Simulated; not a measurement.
# YbMn2Si2: two electronic states of one cell

Aim: solve YbMn2Si2 (a known cell with elements exchanged on some sites) from each of its saved states, at one geometry and mesh, and see which is lowest and how they differ.

Method: DFT, r2SCAN, plane waves, PAW.

## Step 1: Geometry

Cell: a = 3.833 Å, b = 3.844 Å, c = 5.926 Å, α = 71.67°, β = 71.41°, γ = 90.50°. First neighbours, in Å: Yb1: 8 Si at 2.83 to 3.21, 8 Mn at 3.17 to 3.40; Si2: 4 Mn at 2.24 to 2.42, 1 Si at 2.75, 4 Yb at 2.83 to 3.21; Si3: 4 Mn at 2.22 to 2.30, 1 Si at 2.75, 4 Yb at 3.01 to 3.16; Mn4: 4 Si at 2.22 to 2.37; Mn5: 4 Si at 2.24 to 2.42.

The coordinates stand in the input below.

The states: A, Mn4 down, Mn5 up (collinear spin); B, Mn4 up, Mn5 up (collinear spin). Each run reads its own saved solution as saved_state.

## Step 2: State A: the run

input.yaml reads:

```yaml
crystal:
  lattice:
    - [-0.016838, 3.833205, 0.003943]
    - [3.844075, -0.016838, 0.015275]
    - [1.893251, 1.902927, -5.282715]
  atoms:
    - { symbol: Yb, position: [0.979316, 0.022614, 0.007354], spin: 1.0 }
    - { symbol: Si, position: [0.384297, 0.353568, 0.252657] }
    - { symbol: Si, position: [0.618898, 0.628044, 0.733941] }
    - { symbol: Mn, position: [0.750185, 0.224899, 0.50954], spin: -4.5 }
    - { symbol: Mn, position: [0.235513, 0.760477, 0.499616], spin: 4.5 }
kpoints:
  mp_grid: { grid: [5, 5, 4], shift: [0.5, 0.5, 0.5] }
magnetization:
  spin_polarized: true
scf:
  occupations: { method: fermi_dirac }
  lower_state_search: "off"
  max_iter: 200
hamiltonian:
  pseudopotentials: { kind: paw }
  xc: r2scan
basis:
  ecutwfc: 500
  fft_grid_basis: typed
output:
  forces: true
  stress: true
  eigenvalues: true
  populations: true
  elf: true
  write_potential: true
  volumetric_format: npy
  dos:
    e_range: [-12, 8]
    de: 0.05
    projected: { site_lists: { Mn: [Mn], Si: [Si], Yb: [Yb] } }
checkpoint:
  read: saved_state
```

## Step 4: State B: the run

Edit input.yaml of step 2 so:

```diff
@@ -6,7 +6,7 @@
   atoms:
-    - { symbol: Yb, position: [0.979316, 0.022614, 0.007354], spin: 1.0 }
+    - { symbol: Yb, position: [0.979316, 0.022614, 0.007354] }
     - { symbol: Si, position: [0.384297, 0.353568, 0.252657] }
     - { symbol: Si, position: [0.618898, 0.628044, 0.733941] }
-    - { symbol: Mn, position: [0.750185, 0.224899, 0.50954], spin: -4.5 }
-    - { symbol: Mn, position: [0.235513, 0.760477, 0.499616], spin: 4.5 }
+    - { symbol: Mn, position: [0.750185, 0.224899, 0.50954] }
+    - { symbol: Mn, position: [0.235513, 0.760477, 0.499616] }
 kpoints:
```

(Steps that only read results are left out.)

Before running it: what results should come out? Wanted: for each run, free energy; largest site moment; size of the net moment; gap; pressure; largest force.

The runs gave:

```csv
state,free energy (meV/atom),largest site moment (μB),size of the net moment (μB/cell),gap (eV),pressure (GPa),largest force (eV/Å),SCF cycles
A,31.9,2.56,0.01,metal,9.4,2.92,16
B,0.0,2.16,4.39,metal,5.2,2.21,18
```

State B wins by 31.9 meV per atom over A. The atoms are far from rest (forces to 2.9 eV/Å), so order and character hold for this geometry alone. At the same volume their pressures differ by 4.3 GPa. Every run converged, so convergence alone does not show that a state is the lowest.

Keep in mind: the k mesh is coarse for a cell without a gap.

Cost: of two timed runs behind this (inputs of 5 atoms), the shorter took 3.2 min of wall time and the longer 3.8 min, on one thread (processor not recorded). The program was a development build.
